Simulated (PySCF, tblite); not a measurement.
# C₇H₅BrO₂: geometry, infrared bands and NMR shifts

What infrared bands and NMR shifts should C₇H₅BrO₂ (`C=Cc1ccoc1C(=O)Br`) show?

Computed with tblite 0.8.0 and PySCF 2.14.0, with density-fitted response routines of our own, on a single molecule in the gas phase. Atoms count from 0, in the outputs and in this text.

### Step 1. The molecule as given

15 atoms, charge 0, multiplicity 1; geometry from: force field or distance geometry start.

Bonds of the start (Å): C0–C1 1.36, C1–C2 1.42, C2–C3 1.42, C3–C4 1.37, C4–O5 1.36, O5–C6 1.38, C6–C7 1.44, C7–O8 1.22, C7–Br9 1.93, C6–C2 1.40, C0–H10 1.09, C0–H11 1.07, C1–H12 1.09, C3–H13 1.09, C4–H14 1.08.

### Step 2. Relaxing the molecule with GFN2-xTB

Job settings and geometry (Å):

```
{"job": {"kind": "relax", "xc": "GFN2-xTB", "basis": "xTB"}, "charge": 0, "multiplicity": 1}
C      2.432400    -0.875300     0.443300
C      1.482200     0.061900     0.201700
C      0.099800    -0.191300     0.034100
C     -0.585400    -1.431500     0.050400
C     -1.913200    -1.171300    -0.156500
O     -2.107400     0.160300    -0.330300
C     -0.879800     0.780600    -0.214400
C     -0.807000     2.217600    -0.342900
O      0.199200     2.903500    -0.268400
Br    -2.444100     3.174800    -0.680500
H      2.195000    -1.931900     0.517100
H      3.459200    -0.584500     0.569200
H      1.826900     1.091400     0.166900
H     -0.158900    -2.421700     0.218500
H     -2.803200    -1.774600    -0.230100
```

Launch:

```
$ OMP_NUM_THREADS=1 python probes_run.py task.json out
```

The driver reads the jobs from task.json and runs them one after another.

**Question.** This job is followed by: GFN2-xTB harmonic vibrations, gas phase; GIAO PBE0/pcSseg-1 NMR shielding, non-relativistic, gas phase. What will the session give for the following? strongest single infrared mode (GFN2-xTB); zero-point energy (GFN2-xTB); 13C shifts against TMS (PBE0/pcSseg-1); 1H shifts against TMS (PBE0/pcSseg-1); 17O shifts against H2O (PBE0/pcSseg-1); 79Br shifts against HBr (PBE0/pcSseg-1).

The runs gave:

| quantity | value |
| --- | --- |
| strongest single infrared mode (GFN2-xTB) | 1800 cm⁻¹, 445 km/mol |
| zero-point energy (GFN2-xTB) | 62.7 kcal/mol |
| 13C shifts against TMS (PBE0/pcSseg-1) | 171.9, 155.6, 144.6, 143.6, 134.5, 129.9, 117.1 ppm |
| 1H shifts against TMS (PBE0/pcSseg-1) | 7.81, 7.72, 7.16, 6.34, 6.07 ppm |
| 17O shifts against H2O (PBE0/pcSseg-1) | 561.8, 312.9 ppm |
| 79Br shifts against HBr (PBE0/pcSseg-1) | 1026 ppm |

What this shows: Over 30 steps the energy fell by 0.174 eV; of the close pairs, C7–Br9 changed most, 1.926 to 1.977 Å. No mode is imaginary among the 39: a minimum at this level. The strongest single mode, at 1800 cm⁻¹, moves mainly C7 and O8. Unscaled tight-binding wavenumbers are off by several per cent, some by more. Its intensities can rank the bands wrongly. C7 stands next to heavy halogen, whose spin-orbit shielding this run leaves out, so the computed shift lies too far downfield, most of all for carbon beside Br or I. At PBE0/pcSseg-1: The widest tensor belongs to Br9: span 2014 ppm, with a paramagnetic part of -1527 ppm. NICS(1)zz of -22 ppm above the planar ring from C2 marks a diatropic (aromatic) ring current. Spin-orbit coupling is left out, which matters for shieldings and couplings at and beside the heavy atoms.

Wall-clock times with 15 atoms in the input: PBE0/pcSseg-1 NMR shielding in PySCF, 48 s, on one thread of Arm Neoverse V2. The hosts were shared, so the times are rough.
